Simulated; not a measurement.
# C2H7ClSi2: vertical energies of changing the electron count from a Python script

What does it cost to change the electron count of C2H7ClSi2? The task is vertical energies of changing the electron count, for C2H7ClSi2. SMILES: Cl[SiH]1CC[SiH2]1.

All numbers are computed with an electronic-structure code, driven from Python. Level of theory: PBE/def2-SVPD.

## Step 1: The system

Bond lengths: Cl1–Si2 2.008 Å, Si2–C3 1.891 Å, C3–C4 1.648 Å, Si2–Si5 2.227 Å, C4–Si5 1.932 Å, Si2–H6 1.485 Å, C3–H7 1.084 Å, C3–H8 1.112 Å, C4–H9 1.158 Å, C4–H10 1.029 Å, Si5–H11 1.450 Å, Si5–H12 1.521 Å. Angles (14 of 24 angles, heavy atoms first): Cl1–Si2–C3 109.5°, Cl1–Si2–Si5 115.9°, C3–Si2–Si5 77.9°, Si2–C3–C4 97.4°, C3–C4–Si5 93.0°, Si2–Si5–C4 79.3°, Cl1–Si2–H6 113.6°, C3–Si2–H6 114.6°, Si5–Si2–H6 119.8°, Si2–C3–H7 116.6°, Si2–C3–H8 113.7°, C4–C3–H7 111.8°, C4–C3–H8 108.1°, C3–C4–H9 110.0°.

No structure file is read: the coordinates are typed or built in the script.

## Step 2: The code

Input file run_ip.py:

```python
# -*- coding: utf-8 -*-
'''Removing and adding an electron on C2H7ClSi2 at fixed geometry.'''

import dft as az


def energy(molecule, charge=0, unpaired=0):
    calc = molecule.calculation().basis(gaussian='def2-SVPD').functional('pbe')
    if charge:
        calc = calc.charge(charge)
    if unpaired:
        calc = calc.spin('collinear', total=unpaired)
    report = calc.run().report
    if report['published_state_doubts']:
        print('  doubts:', report['published_state_doubts'])
    return report['free_energy_ev']

geometry_ang = [
    ('Cl', [-2.5714, 0.4803, 1.1165]),
    ('Si', [-1.3535, 0.1784, -0.4511]),
    ('C', [-0.1291, -1.2041, -0.0438]),
    ('C', [1.016, -0.2674, 0.6814]),
    ('Si', [0.5857, 1.2733, -0.4025]),
    ('H', [-2.0735, 0.008, -1.7384]),
    ('H', [-0.4838, -1.9886, 0.6153]),
    ('H', [0.3279, -1.6745, -0.9422]),
    ('H', [0.7332, -0.0812, 1.7887]),
    ('H', [1.9807, -0.621, 0.6316]),
    ('H', [1.3625, 1.2838, -1.6268]),
    ('H', [0.6821, 2.5579, 0.4054]),
]
c2h7clsi2 = az.Crystal.molecule()
for symbol, xyz in geometry_ang:
    c2h7clsi2 = c2h7clsi2.atom(symbol, xyz)

# delta-SCF style differences, no relaxation
parent = energy(c2h7clsi2, 0, 0)
cation = energy(c2h7clsi2, 1, 1)
print(f'E(N)   = {parent:.5f} eV')
print(f'E(N-1) = {cation:.5f} eV  (1 unpaired)')
print(f'vertical ionisation energy {cation - parent:.3f} eV')
anion = energy(c2h7clsi2, -1, 1)
print(f'E(N+1) = {anion:.5f} eV  (1 unpaired)')
print(f'vertical electron affinity {parent - anion:.3f} eV' + ('' if anion < parent else ' (unbound in this basis)'))
print(f'fundamental gap IP - EA = {cation + anion - 2 * parent:.3f} eV')
```

## Step 3: The calls as engine input

The engine receives this input (first run):

```yaml
crystal:
  periodic: [false, false, false]
  atoms:
    - { symbol: Cl, position_ang: [-2.5714, 0.4803, 1.1165] }
    - { symbol: Si, position_ang: [-1.3535, 0.1784, -0.4511] }
    - { symbol: C, position_ang: [-0.1291, -1.2041, -0.0438] }
    - { symbol: C, position_ang: [1.016, -0.2674, 0.6814] }
    - { symbol: Si, position_ang: [0.5857, 1.2733, -0.4025] }
    - { symbol: H, position_ang: [-2.0735, 0.008, -1.7384] }
    - { symbol: H, position_ang: [-0.4838, -1.9886, 0.6153] }
    - { symbol: H, position_ang: [0.3279, -1.6745, -0.9422] }
    - { symbol: H, position_ang: [0.7332, -0.0812, 1.7887] }
    - { symbol: H, position_ang: [1.9807, -0.621, 0.6316] }
    - { symbol: H, position_ang: [1.3625, 1.2838, -1.6268] }
    - { symbol: H, position_ang: [0.6821, 2.5579, 0.4054] }
basis:
  gaussian:
    orbitals: def2-SVPD
hamiltonian:
  xc: pbe
```

## Step 4: Launch

Launch:

```
python run_ip.py
```

Log:

```text
E(N)   = -30439.94130 eV
E(N-1) = -30430.76588 eV  (1 unpaired)
vertical ionisation energy 9.175 eV
E(N+1) = -30439.03349 eV  (1 unpaired)
vertical electron affinity -0.908 eV (unbound in this basis)
fundamental gap IP - EA = 10.083 eV
```

Run time: 70 s. Hardware: 1 thread of Arm Neoverse V2, shared host; peak memory 0.43 GiB.

## Step 5: What changed from run to run

The engine's inputs for the other runs:

Run 2, against run 1:

```diff
@@ -20,0 +21,4 @@
+magnetization:
+  spin_polarized: true
+  initial_magnetization: 1.0
+total_charge: 1.0
```

Run 3, against run 1:

```diff
@@ -20,0 +21,4 @@
+magnetization:
+  spin_polarized: true
+  initial_magnetization: 1.0
+total_charge: -1.0
```

## Step 6: What each run gave

One row for each of the 3 runs:

| run | system | unpaired or total moment | energy (eV) | <S²> | SCF cycles | CPU time (s) |
| --- | --- | --- | --- | --- | --- | --- |
| 1 | C2H7ClSi2 | not set | -30439.9413 | 0.00 | 19 | 6.8 |
| 2 | C2H7ClSi2, charge +1 | 1 | -30430.7659 | 0.75 | 55 | 28 |
| 3 | C2H7ClSi2, charge -1 | 1 | -30439.0335 | 0.75 | 60 | 35 |

Totals carry meaning only in balanced differences at one level of theory.

## Step 7: Summary of results

```
                  quantity      value
vertical ionisation energy   9.175 eV
vertical electron affinity  -0.908 eV
             runs compared          3
```

The ionisation energy is a difference of two total energies at the neutral geometry. The added electron isn't bound in this basis, so the negative affinity reflects the basis as much as the molecule. At this unrelaxed geometry removing an electron costs 9.18 eV and an added one is unbound in this basis (by 0.91 eV). The geometry is a force-field or estimated start, not a minimum of this method, and the basis set is short of its limit. All parts are taken at fixed geometry, without zero-point energy. At an unrelaxed start these energies can be a whole eV from those at the minimum, and a small affinity can change sign. A negative electron affinity means that the anion is unbound here; its size hangs on the basis and tends to about zero as the basis grows, and so does its part in any gap built on it.
